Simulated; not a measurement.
# NiGe3: magnetic states, part 2 of 2

The task, for NiGe3: find which magnetic order is lowest, then follow the energy without spin against volume.

DFT PBE, scalar-relativistic, plane waves, PAW.

## 5. V/V0 = 1.06, start: no spin polarisation

Contents of input.yaml:

```yaml
crystal:
  lattice:
    - [4.1143136169, 0.0, 0.0]
    - [0.0, 4.1143136169, 0.0]
    - [0.0, 0.0, 4.1143136169]
  atoms:
    - { symbol: Ge, position: [0.0, 0.5, 0.5] }
    - { symbol: Ge, position: [0.5, 0.0, 0.5] }
    - { symbol: Ge, position: [0.5, 0.5, 0.0] }
    - { symbol: Ni, position: [0.0, 0.0, 0.0] }
basis:
  ecutwfc: 420
kpoints:
  mp_grid: { grid: [10, 10, 10] }
hamiltonian:
  xc: pbe
scf:
  occupations: { method: gaussian, width: 0.1 }
  lower_state_search: "off"
output:
  forces: true
  stress: true
  eigenvalues: true
```

Started as:

```console
> dft run input.yaml --threads 1 --pin off --max-ram 2560MiB --backend cpu --events-out ev --progress --plain --runs-dir out
```

The program printed (excerpt; [...] marks lines left out):

```text
Warning: RAYON_NUM_THREADS=1 ignored (pool sized by the plan → 1); use --threads N
[...]
Pseudopotentials: kind: paw
Pseudopotential: Ge, paw, valence charge 14, recommended cutoff 420 eV (normal), Ge.paw
Pseudopotential: Ni, paw, valence charge 18, recommended cutoff 420 eV (normal), Ni.paw
Functional definition: PBE
[...]
Crystal: 4 atoms, lattice volume = 69.645 Å³
Basis set: ecut = 420 eV, 1357 PW (Γ), exchange–correlation on 60×60×60 points (8 copies of the dense FFT grid, shifted against one another)
Bands: 36, of which v1, the nominal top of the filled ones, is band 30 counted from 1 (29 counted from 0)
Symmetry: 48 space group operations
Space group: Pm-3m (ITA 221), of the structure as read, at distance tolerance 4.1e-5 Å
k-points: 56 of 1000
[...]
SCF iter   1: F=—  HF=-18723.516269 eV  |F-HF|=—  |Δ(HF+E_count)|=         —  Δρ=7.38e-3  dr2=3.01e-2  ethr=1.77e-3  ⟨swp⟩=5.5  Hψ=6809  notcnv=0  defer=1
[...]
SCF iter   7: F=-18723.515070 eV  HF=-18723.515070 eV  |F-HF|=4.42e-9  |Δ(HF+E_count)|=   1.93e-7  Δρ=8.46e-6  dr2=3.70e-8  ethr=1.67e-10  ⟨swp⟩=6.7  Hψ=7930  notcnv=0
[...]
SCF converged after 7 iterations
Free energy (F): -18723.515070 eV
[...]
E sigma→0 (E₀):  -18723.507904 eV
Entropy (-TS):   -0.014332 eV (-3.583 meV/atom)
Fermi energy:    11.753215 eV
[...]
--- Forces (eV/Å), atoms counted from 1 ---
  atom   1  Ge     0.00000000    -0.00000000    -0.00000000
  atom   2  Ge    -0.00000000    -0.00000000     0.00000000
  atom   3  Ge     0.00000000    -0.00000000     0.00000000
  atom   4  Ni    -0.00000000     0.00000000    -0.00000000
[...]
--- Stress (GPa, compression-positive) ---
       -4.239465      -0.000000       0.000000
        0.000000      -4.239465       0.000000
        0.000000       0.000000      -4.239465
  P = ⅓ Tr σ = -4.2395 GPa (-42.395 kbar)
--- Band table (eV; the first three rows and the last of 56) ---
[...]
```

Run time: 3.3 s. Hardware: 1 thread of Intel Xeon 6975P-C (Granite Rapids), shared host; peak memory 0.46 GiB.

Read-out: -4680.8770 eV/atom at zero smearing, pressure -4.24 GPa and no gap on the mesh.

## 6. V/V0 = 1.12, start: no spin polarisation

Edit input.yaml of step 5 so:

```diff
@@ -2,5 +2,5 @@
   lattice:
-    - [4.1143136169, 0.0, 0.0]
-    - [0.0, 4.1143136169, 0.0]
-    - [0.0, 0.0, 4.1143136169]
+    - [4.1905218763, 0.0, 0.0]
+    - [0.0, 4.1905218763, 0.0]
+    - [0.0, 0.0, 4.1905218763]
   atoms:
@@ -23 +23,5 @@
   eigenvalues: true
+  write_density: true
+  write_potential: true
+  elf: true
+  volumetric_format: npy
```

Started as:

```console
> dft run input.yaml --threads 1 --pin off --max-ram 2560MiB --backend cpu --events-out ev --progress --plain --runs-dir out
```

The program printed (excerpt; [...] marks lines left out):

```text
Warning: RAYON_NUM_THREADS=1 ignored (pool sized by the plan → 1); use --threads N
[...]
[... 4 set-up lines as earlier in the session ...]
[...]
Crystal: 4 atoms, lattice volume = 73.588 Å³
Basis set: ecut = 420 eV, 1419 PW (Γ), exchange–correlation on 60×60×60 points (8 copies of the dense FFT grid, shifted against one another)
Bands: 36, of which v1, the nominal top of the filled ones, is band 30 counted from 1 (29 counted from 0)
[... 1 set-up line as earlier in the session ...]
Space group: Pm-3m (ITA 221), of the structure as read, at distance tolerance 4.2e-5 Å
k-points: 56 of 1000
[...]
SCF iter   1: F=—  HF=-18723.371231 eV  |F-HF|=—  |Δ(HF+E_count)|=         —  Δρ=4.79e-3  dr2=1.38e-2  ethr=1.77e-3  ⟨swp⟩=5.4  Hψ=6762  notcnv=0
[...]
SCF iter   7: F=-18723.370977 eV  HF=-18723.370977 eV  |F-HF|=9.99e-9  |Δ(HF+E_count)|=   1.85e-7  Δρ=7.55e-6  dr2=2.95e-8  ethr=1.67e-10  ⟨swp⟩=10.0  Hψ=13109  notcnv=0
[...]
SCF converged after 7 iterations
Free energy (F): -18723.370977 eV
[...]
E sigma→0 (E₀):  -18723.364696 eV
Entropy (-TS):   -0.012560 eV (-3.140 meV/atom)
Fermi energy:    10.879853 eV
[...]
--- Forces (eV/Å), atoms counted from 1 ---
  atom   1  Ge     0.00000000     0.00000000     0.00000000
  atom   2  Ge    -0.00000000    -0.00000000     0.00000000
  atom   3  Ge     0.00000000    -0.00000000     0.00000000
  atom   4  Ni     0.00000000     0.00000000     0.00000000
[...]
--- Stress (GPa, compression-positive) ---
       -7.312076       0.000000       0.000000
       -0.000000      -7.312076       0.000000
        0.000000       0.000000      -7.312076
  P = ⅓ Tr σ = -7.3121 GPa (-73.121 kbar)
--- Band table (eV; the first three rows and the last of 56) ---
[...]
```

It took 4.4 s on 1 thread of Intel Xeon 6975P-C (Granite Rapids), shared host; peak memory 0.47 GiB.

Density in a lattice plane of the grid's cell (edges 4.19 and 4.19 Å, at 0.000 of the third edge), which holds Ge and Ni.

Values in e/Å³, 12 rows by 12 columns:
```
22.13  8.95  1.36  0.26  0.12  0.10  0.12  0.10  0.12  0.26  1.36  8.95
 2.52  1.36  0.42  0.19  0.14  0.14  0.15  0.14  0.14  0.19  0.42  1.36
 0.31  0.26  0.19  0.18  0.21  0.28  0.30  0.28  0.21  0.18  0.19  0.26
 0.13  0.12  0.14  0.21  0.38  0.78  1.08  0.78  0.38  0.21  0.14  0.12
 0.11  0.10  0.14  0.28  0.78  5.65 14.78  5.65  0.78  0.28  0.14  0.10
 0.16  0.12  0.15  0.30  1.08 14.78 44.72 14.78  1.08  0.30  0.15  0.12
 0.11  0.10  0.14  0.28  0.78  5.65 14.78  5.65  0.78  0.28  0.14  0.10
 0.13  0.12  0.14  0.21  0.38  0.78  1.08  0.78  0.38  0.21  0.14  0.12
 0.31  0.26  0.19  0.18  0.21  0.28  0.30  0.28  0.21  0.18  0.19  0.26
 2.52  1.36  0.42  0.19  0.14  0.14  0.15  0.14  0.14  0.19  0.42  1.36
22.13  8.95  1.36  0.26  0.12  0.10  0.12  0.10  0.12  0.26  1.36  8.95
60.97 22.13  2.52  0.31  0.13  0.11  0.16  0.11  0.13  0.31  2.52 22.13
```
Columns run along the first of these edges and rows up along the second, over one cell in 12 and 12 even steps from the bottom left corner. Atoms in the plane (fractional): Ge at (0.50, 0.50), Ni at (0.00, 0.00).

ELF in the same plane.

Values, 12 rows by 12 columns:
```
0.50 0.37 0.22 0.15 0.17 0.15 0.14 0.15 0.17 0.15 0.22 0.37
0.27 0.22 0.16 0.19 0.26 0.30 0.31 0.30 0.26 0.19 0.16 0.22
0.15 0.15 0.19 0.30 0.42 0.43 0.41 0.43 0.42 0.30 0.19 0.15
0.15 0.17 0.26 0.42 0.43 0.40 0.33 0.40 0.43 0.42 0.26 0.17
0.11 0.15 0.30 0.43 0.40 0.15 0.04 0.15 0.40 0.43 0.30 0.15
0.12 0.14 0.31 0.41 0.33 0.04 0.14 0.04 0.33 0.41 0.31 0.14
0.11 0.15 0.30 0.43 0.40 0.15 0.04 0.15 0.40 0.43 0.30 0.15
0.15 0.17 0.26 0.42 0.43 0.40 0.33 0.40 0.43 0.42 0.26 0.17
0.15 0.15 0.19 0.30 0.42 0.43 0.41 0.43 0.42 0.30 0.19 0.15
0.27 0.22 0.16 0.19 0.26 0.30 0.31 0.30 0.26 0.19 0.16 0.22
0.50 0.37 0.22 0.15 0.17 0.15 0.14 0.15 0.17 0.15 0.22 0.37
0.73 0.50 0.27 0.15 0.15 0.11 0.12 0.11 0.15 0.15 0.27 0.50
```
Columns run along the first of these edges and rows up along the second, over one cell in 12 and 12 even steps from the bottom left corner. Atoms in the plane (fractional): Ge at (0.50, 0.50), Ni at (0.00, 0.00).

Both are smooth fields of the valence electrons: close to the nuclei they are not physical.

This run gives -4680.8412 eV/atom at zero smearing, pressure -7.31 GPa and no gap on the mesh.

## 7. V/V0 = 1.2, start: no spin polarisation

Edit input.yaml of step 6 so:

```diff
@@ -2,5 +2,5 @@
   lattice:
-    - [4.1905218763, 0.0, 0.0]
-    - [0.0, 4.1905218763, 0.0]
-    - [0.0, 0.0, 4.1905218763]
+    - [4.2880106302, 0.0, 0.0]
+    - [0.0, 4.2880106302, 0.0]
+    - [0.0, 0.0, 4.2880106302]
   atoms:
@@ -23,5 +23 @@
   eigenvalues: true
-  write_density: true
-  write_potential: true
-  elf: true
-  volumetric_format: npy
```

Started as:

```console
> dft run input.yaml --threads 1 --pin off --max-ram 2560MiB --backend cpu --events-out ev --progress --plain --runs-dir out
```

The program printed (excerpt; [...] marks lines left out):

```text
Warning: RAYON_NUM_THREADS=1 ignored (pool sized by the plan → 1); use --threads N
[...]
[... 4 set-up lines as earlier in the session ...]
[...]
Crystal: 4 atoms, lattice volume = 78.844 Å³
Basis set: ecut = 420 eV, 1551 PW (Γ), exchange–correlation on 60×60×60 points (8 copies of the dense FFT grid, shifted against one another)
Bands: 36, of which v1, the nominal top of the filled ones, is band 30 counted from 1 (29 counted from 0)
[... 1 set-up line as earlier in the session ...]
Space group: Pm-3m (ITA 221), of the structure as read, at distance tolerance 4.3e-5 Å
k-points: 56 of 1000
[...]
SCF iter   1: F=—  HF=-18723.080538 eV  |F-HF|=—  |Δ(HF+E_count)|=         —  Δρ=4.16e-3  dr2=1.23e-2  ethr=1.77e-3  ⟨swp⟩=5.2  Hψ=6699  notcnv=0
[...]
SCF iter   7: F=-18723.080274 eV  HF=-18723.080274 eV  |F-HF|=1.32e-8  |Δ(HF+E_count)|=   1.66e-7  Δρ=7.54e-6  dr2=3.84e-8  ethr=1.67e-10  ⟨swp⟩=6.8  Hψ=8248  notcnv=0
[...]
SCF converged after 7 iterations
Free energy (F): -18723.080274 eV
[...]
E sigma→0 (E₀):  -18723.074989 eV
Entropy (-TS):   -0.010570 eV (-2.643 meV/atom)
Fermi energy:    9.864855 eV
[...]
--- Forces (eV/Å), atoms counted from 1 ---
  atom   1  Ge     0.00000000     0.00000000     0.00000000
  atom   2  Ge     0.00000000    -0.00000000     0.00000000
  atom   3  Ge     0.00000000    -0.00000000     0.00000000
  atom   4  Ni    -0.00000000     0.00000000    -0.00000000
[...]
--- Stress (GPa, compression-positive) ---
      -10.214410       0.000000       0.000000
        0.000000     -10.214410       0.000000
        0.000000       0.000000     -10.214410
  P = ⅓ Tr σ = -10.2144 GPa (-102.144 kbar)
--- Band table (eV; the first three rows and the last of 56) ---
[...]
```

It took 3.4 s on 1 thread of Intel Xeon 6975P-C (Granite Rapids), shared host; peak memory 0.47 GiB.

This run gives -4680.7687 eV/atom at zero smearing, pressure -10.21 GPa and no gap on the mesh.

## 8. V/V0 = 1.3, start: no spin polarisation

Edit input.yaml of step 7 so:

```diff
@@ -2,5 +2,5 @@
   lattice:
-    - [4.2880106302, 0.0, 0.0]
-    - [0.0, 4.2880106302, 0.0]
-    - [0.0, 0.0, 4.2880106302]
+    - [4.4039585433, 0.0, 0.0]
+    - [0.0, 4.4039585433, 0.0]
+    - [0.0, 0.0, 4.4039585433]
   atoms:
```

Started as:

```console
> dft run input.yaml --threads 1 --pin off --max-ram 2560MiB --backend cpu --events-out ev --progress --plain --runs-dir out
```

The program printed (excerpt; [...] marks lines left out):

```text
Warning: RAYON_NUM_THREADS=1 ignored (pool sized by the plan → 1); use --threads N
[...]
[... 4 set-up lines as earlier in the session ...]
[...]
Crystal: 4 atoms, lattice volume = 85.414 Å³
Basis set: ecut = 420 eV, 1743 PW (Γ), exchange–correlation on 60×60×60 points (8 copies of the dense FFT grid, shifted against one another)
Bands: 36, of which v1, the nominal top of the filled ones, is band 30 counted from 1 (29 counted from 0)
[... 1 set-up line as earlier in the session ...]
Space group: Pm-3m (ITA 221), of the structure as read, at distance tolerance 4.4e-5 Å
k-points: 56 of 1000
[...]
SCF iter   1: F=—  HF=-18722.612986 eV  |F-HF|=—  |Δ(HF+E_count)|=         —  Δρ=5.73e-3  dr2=2.66e-2  ethr=1.77e-3  ⟨swp⟩=5.2  Hψ=6669  notcnv=0
[...]
SCF iter   8: F=-18722.611855 eV  HF=-18722.611855 eV  |F-HF|=7.53e-10  |Δ(HF+E_count)|=   2.86e-8  Δρ=1.84e-6  dr2=2.88e-9  ethr=1.67e-10  ⟨swp⟩=4.0  Hψ=6323  notcnv=0
[...]
SCF converged after 8 iterations
Free energy (F): -18722.611855 eV
[...]
E sigma→0 (E₀):  -18722.606331 eV
Entropy (-TS):   -0.011048 eV (-2.762 meV/atom)
Fermi energy:    8.776951 eV
[...]
--- Forces (eV/Å), atoms counted from 1 ---
  atom   1  Ge     0.00000000    -0.00000000     0.00000000
  atom   2  Ge     0.00000000    -0.00000000     0.00000000
  atom   3  Ge    -0.00000000     0.00000000     0.00000000
  atom   4  Ni    -0.00000000     0.00000000    -0.00000000
[...]
--- Stress (GPa, compression-positive) ---
      -12.407303       0.000000       0.000000
        0.000000     -12.407303       0.000000
        0.000000       0.000000     -12.407303
  P = ⅓ Tr σ = -12.4073 GPa (-124.073 kbar)
--- Band table (eV; the first three rows and the last of 56) ---
[...]
```

Wall time 4.4 s (1 thread of Intel Xeon 6975P-C (Granite Rapids), shared host); peak memory 0.48 GiB.

Read-out: -4680.6516 eV/atom at zero smearing, pressure -12.41 GPa and no gap on the mesh.

## 9. Summary: the volume

The cell is scaled evenly at fixed fractional positions; V0 is the volume of the base cell. Start: no spin polarisation.

```tsv
V/V0	energy above the lowest (meV/atom)	pressure (GPa)
1.06	0.00	-4.2
1.12	35.8	-7.3
1.20	108	-10.2
1.30	225	-12.4
```

## 10. Outcome

This closing draws on all 2 parts.

| quantity | value |
| --- | --- |
| magnetic state | non-magnetic from all starts in the table |
| lowest point, start “no spin polarisation” | V/V0 = 1.06 |

**Reading.** No start in the table keeps a moment. For the start “no spin polarisation” the lowest point lies at V/V0 = 1.06, the smallest volume tried; all points are expanded cells, and the minimum lies below them. 
